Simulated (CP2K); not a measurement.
# Hf2Pd2Se2Br2O3 (P-3m1) in CP2K: a series of runs, part 2 of 2

CP2K 2026.2.

### 3 Band structure, vdW-DF-cx

Contents of hf2pd2se2br2o3_bands.inp:

```
&GLOBAL
  PROJECT hf2pd2se2br2o3_bands
  RUN_TYPE ENERGY_FORCE
  PRINT_LEVEL LOW
&END GLOBAL
&FORCE_EVAL
  METHOD QS
  STRESS_TENSOR ANALYTICAL
  &DFT
    BASIS_SET_FILE_NAME BASIS_MOLOPT_UZH
    POTENTIAL_FILE_NAME POTENTIAL_UZH
    &MGRID
      CUTOFF 1000
      REL_CUTOFF 60
      NGRIDS 4
    &END MGRID
    &QS
      METHOD GPW
      EPS_DEFAULT 1.0E-9
    &END QS
    &KPOINTS
      SCHEME MONKHORST-PACK 8 8 2
      GAMMA_CENTERED T
      SYMMETRY T
      SYMMETRY_BACKEND SPGLIB
    &END KPOINTS
    &SCF
      SCF_GUESS ATOMIC
      EPS_SCF 1.0E-6
      MAX_SCF 100
      ADDED_MOS 40
      CHOLESKY OFF
      EPS_EIGVAL 1.0E-7
      &DIAGONALIZATION ON
        ALGORITHM STANDARD
      &END DIAGONALIZATION
      &MIXING ON
        METHOD BROYDEN_MIXING
        ALPHA 0.4
        BETA 1.5
        NBUFFER 8
      &END MIXING
      &SMEAR ON
        METHOD FERMI_DIRAC
        ELECTRONIC_TEMPERATURE [K] 580.226
      &END SMEAR
    &END SCF
    &XC
      &XC_FUNCTIONAL
        &GGA_X_LV_RPW86
        &END GGA_X_LV_RPW86
        &LDA_C_PW
        &END LDA_C_PW
      &END XC_FUNCTIONAL
      &VDW_POTENTIAL
        POTENTIAL_TYPE NON_LOCAL
        &NON_LOCAL
          TYPE DRSLL
          KERNEL_FILE_NAME vdW_kernel_table.dat
          CUTOFF 300
        &END NON_LOCAL
      &END VDW_POTENTIAL
    &END XC
    &PRINT
      &KPOINTS ON
      &END KPOINTS
      &MULLIKEN ON
      &END MULLIKEN
      &MO ON
        ENERGIES T
        OCCUPATION_NUMBERS T
        &EACH
          QS_SCF 0
        &END EACH
        ADD_LAST NUMERIC
      &END MO
      &BAND_STRUCTURE
        FILE_NAME bands.bs
        ADDED_MOS 2
        &KPOINT_SET
          UNITS B_VECTOR
          NPOINTS 8
          SPECIAL_POINT GAMMA 0.00000000 0.00000000 0.00000000
          SPECIAL_POINT M 0.50000000 0.00000000 0.00000000
          SPECIAL_POINT K 0.33333333 0.33333333 0.00000000
          SPECIAL_POINT GAMMA 0.00000000 0.00000000 0.00000000
          SPECIAL_POINT A 0.00000000 0.00000000 0.50000000
          SPECIAL_POINT L 0.50000000 0.00000000 0.50000000
          SPECIAL_POINT H 0.33333333 0.33333333 0.50000000
          SPECIAL_POINT A 0.00000000 0.00000000 0.50000000
        &END KPOINT_SET
        &KPOINT_SET
          UNITS B_VECTOR
          NPOINTS 8
          SPECIAL_POINT L 0.50000000 0.00000000 0.50000000
          SPECIAL_POINT M 0.50000000 0.00000000 0.00000000
        &END KPOINT_SET
        &KPOINT_SET
          UNITS B_VECTOR
          NPOINTS 8
          SPECIAL_POINT K 0.33333333 0.33333333 0.00000000
          SPECIAL_POINT H 0.33333333 0.33333333 0.50000000
        &END KPOINT_SET
      &END BAND_STRUCTURE
    &END PRINT
  &END DFT
  &SUBSYS
    &CELL
      A 3.7261300000 0.0000000000 0.0000000000
      B -1.8630600000 3.2269200000 0.0000000000
      C 0.0000000000 0.0000000000 17.0086700000
      PERIODIC XYZ
    &END CELL
    &COORD
      Hf  1.8630852973 1.0756292436 15.8835464795
      Hf  -0.0000152973 2.1512907564 1.1251235205
      Pd  0.0000000000 0.0000000000 5.1532868366
      Pd  0.0000000000 0.0000000000 11.8553831634
      Se  -0.0000152973 2.1512907564 3.8522936683
      Se  1.8630852973 1.0756292436 13.1563763317
      Br  1.8630852973 1.0756292436 6.7799960354
      Br  -0.0000152973 2.1512907564 10.2286739646
      O   -0.0000152973 2.1512907564 15.7651661363
      O   1.8630852973 1.0756292436 1.2435038637
      O   0.0000000000 0.0000000000 0.0000000000
    &END COORD
    &KIND Hf
      BASIS_SET TZVP-MOLOPT-PBE-GTH-q12
      POTENTIAL GTH-PBE-q12
    &END KIND
    &KIND Pd
      BASIS_SET TZVP-MOLOPT-PBE-GTH-q18
      POTENTIAL GTH-PBE-q18
    &END KIND
    &KIND Se
      BASIS_SET TZVP-MOLOPT-PBE-GTH-q6
      POTENTIAL GTH-PBE-q6
    &END KIND
    &KIND Br
      BASIS_SET TZVP-MOLOPT-PBE-GTH-q7
      POTENTIAL GTH-PBE-q7
    &END KIND
    &KIND O
      BASIS_SET TZVP-MOLOPT-PBE-GTH-q6
      POTENTIAL GTH-PBE-q6
    &END KIND
    &PRINT
      &ATOMIC_COORDINATES ON
      &END ATOMIC_COORDINATES
      &CELL ON
      &END CELL
    &END PRINT
  &END SUBSYS
  &PRINT
    &FORCES ON
    &END FORCES
    &STRESS_TENSOR ON
    &END STRESS_TENSOR
  &END PRINT
&END FORCE_EVAL
```

Potentials or basis: POTENTIAL_UZH Hf GTH-PBE-q12, Pd GTH-PBE-q18, Se GTH-PBE-q6, Br GTH-PBE-q7, O GTH-PBE-q6; TZVP-MOLOPT-PBE-GTH basis.

Run with:

```bash
$ OMP_NUM_THREADS=1 mpirun -n 6 cp2k.psmp -i hf2pd2se2br2o3_bands.inp -o hf2pd2se2br2o3_bands.out
```

hf2pd2se2br2o3_bands.out:

```text

 CP2K| version string:                                       CP2K version 2026.2
 CP2K| Input file name                                  hf2pd2se2br2o3_bands.inp

 GLOBAL| Force Environment number                                              1
 GLOBAL| Basis set file name                                    BASIS_MOLOPT_UZH
 GLOBAL| Potential file name                                       POTENTIAL_UZH
 GLOBAL| MM Potential file name                                     MM_POTENTIAL
 GLOBAL| Coordinate file name                                      __STD_INPUT__
 GLOBAL| Method name                                                        CP2K
 GLOBAL| Project name                                       hf2pd2se2br2o3_bands
 GLOBAL| Run type                                                   ENERGY_FORCE
 GLOBAL| FFT library                                                       FFTW3
 GLOBAL| Diagonalization library                                       ScaLAPACK
 GLOBAL| Cholesky decomposition library                                ScaLAPACK
[... 1623 lines left out ...]
 FORCES|      3 -1.59360891E-06  7.84610466E-07  1.14871217E-03   1.14871355E-03
 FORCES|      4  1.59360953E-06 -7.82703909E-07 -1.14871102E-03   1.14871239E-03
 FORCES|      5  2.13188094E-06 -1.06597645E-06 -2.77835428E-03   2.77835530E-03
 FORCES|      6 -2.13188103E-06  1.06887438E-06  2.77838533E-03   2.77838636E-03
 FORCES|      7 -5.60177021E-08 -1.94867823E-08  6.56041792E-04   6.56041794E-04
 FORCES|      8  5.60170592E-08  1.99330356E-08 -6.56040901E-04   6.56040903E-04
 FORCES|      9  1.78621190E-05 -1.02395073E-05  1.70524525E-03   1.70536954E-03
 FORCES|     10 -1.78620877E-05  1.02150730E-05 -1.70523234E-03   1.70535648E-03
 FORCES|     11 -5.29099345E-08 -1.63547902E-05 -1.75717287E-04   1.76476760E-04
 FORCES| Sum    -5.28802701E-08 -1.63438530E-05 -1.75697485E-04
 FORCES| Total atomic force                                       1.76456030E-04

 STRESS| Analytical stress tensor [bar]
 STRESS|                        x                   y                   z
 STRESS|      x       -3.91278064596E+04   2.94258350705E+00  -4.13833729692E+00
 STRESS|      y        2.94258350705E+00  -3.91233240408E+04   1.98189654206E+00
 STRESS|      z       -4.13833729692E+00   1.98189654206E+00  -2.77817182697E+04
 STRESS| 1/3 Trace                                            -3.53442829234E+04
 STRESS| Determinant                                          -4.25285269442E+13

 STRESS| Eigenvectors and eigenvalues of the analytical stress tensor [bar]
 STRESS|                        1                   2                   3
 STRESS| Eigenvalues  -3.91292659993E+04  -3.91218663565E+04  -2.77817164143E+04
 STRESS|      x           0.896079914758      0.443892614680     -0.000364691538
 STRESS|      y          -0.443892580355      0.896079988954      0.000174651012
 STRESS|      z           0.000404319084      0.000005382604      0.999999918249
```

bands.bs:

```text
# Set 1: 8 special points, 57 k-points, 94 bands
#  Special point 1          0.00000000     0.00000000     0.00000000  GAMMA
#  Special point 2          0.50000000     0.00000000     0.00000000  M
#  Special point 3          0.33333333     0.33333333     0.00000000  K
#  Special point 4          0.00000000     0.00000000     0.00000000  GAMMA
#  Special point 5          0.00000000     0.00000000     0.50000000  A
#  Special point 6          0.50000000     0.00000000     0.50000000  L
#  Special point 7          0.33333333     0.33333333     0.50000000  H
#  Special point 8          0.00000000     0.00000000     0.50000000  A
#  Point 1      Spin 1:     0.00000000     0.00000000     0.00000000       0.01754386
#   Band    Energy [eV]     Occupation
       1   -77.28377991     2.00000000
       2   -77.28377720     2.00000000
       3   -55.36884638     2.00000000
       4   -55.32498589     2.00000000
       5   -43.15538851     2.00000000
       6   -43.15538582     2.00000000
[... 1437 lines left out ...]
       4   -55.34144139     2.00000000
       5   -43.15381277     2.00000000
       6   -43.15381247     2.00000000
[... 53 lines left out ...]
      60    11.08361697     0.00000000
      61    11.15701027     0.0000000
```

Wall time 68 s (6 MPI ranks of Intel Xeon 6975P-C (Granite Rapids), shared host).

What came out:

| Quantity | Value |
| --- | --- |
| Free energy | -12136.3439 eV |
| Pressure | -3.5 GPa |
| Largest force | 0.355 eV/Å |
| Band gap on the k mesh | none (metal or under the smearing width) |
| Mulliken charges | Hf +1.49; Pd -0.47; Se +0.45; Br +0.10; O -0.96, -1.25 e |

Forces on the atoms (eV/Å):
```
Hf   0.000  0.000  0.355
Hf   0.000  0.000 -0.355
Pd   0.000  0.000  0.059
Pd   0.000  0.000 -0.059
Se   0.000  0.000 -0.143
Se   0.000  0.000  0.143
Br   0.000  0.000  0.034
Br   0.000  0.000 -0.034
O    0.001 -0.001  0.088
O   -0.001  0.001 -0.088
O    0.000 -0.001 -0.009
```

Levels at the corners of the path, in eV from the Fermi level:
```
point  band 49  band 50  band 51  band 52  band 53  band 54
    Γ    -1.49    -1.49     0.15     0.15     0.83     0.83
    M    -2.05    -2.03    -0.05     0.11     0.21     0.49
    K    -1.85    -1.85    -0.75    -0.39    -0.39     0.11
    Γ    -1.49    -1.49     0.15     0.15     0.83     0.83
    A    -1.51    -1.51     0.16     0.16     0.81     0.81
    L    -2.04    -2.03     0.02     0.05     0.26     0.42
    H    -1.88    -1.88    -0.74    -0.34    -0.34     0.05
    A    -1.51    -1.51     0.16     0.16     0.81     0.81
    L    -2.04    -2.03     0.02     0.05     0.26     0.42
    M    -2.05    -2.03    -0.05     0.11     0.21     0.49
    K    -1.85    -1.85    -0.75    -0.39    -0.39     0.11
    H    -1.88    -1.88    -0.74    -0.34    -0.34     0.05
```

Caveat: Mulliken charges move with the basis; the potentials were made for another functional, which shifts forces and pressure; spin-orbit coupling is left out, which moves the levels of the heavy elements; the basis of atomic orbitals isn't converged, which shifts pressures, moduli and gaps.
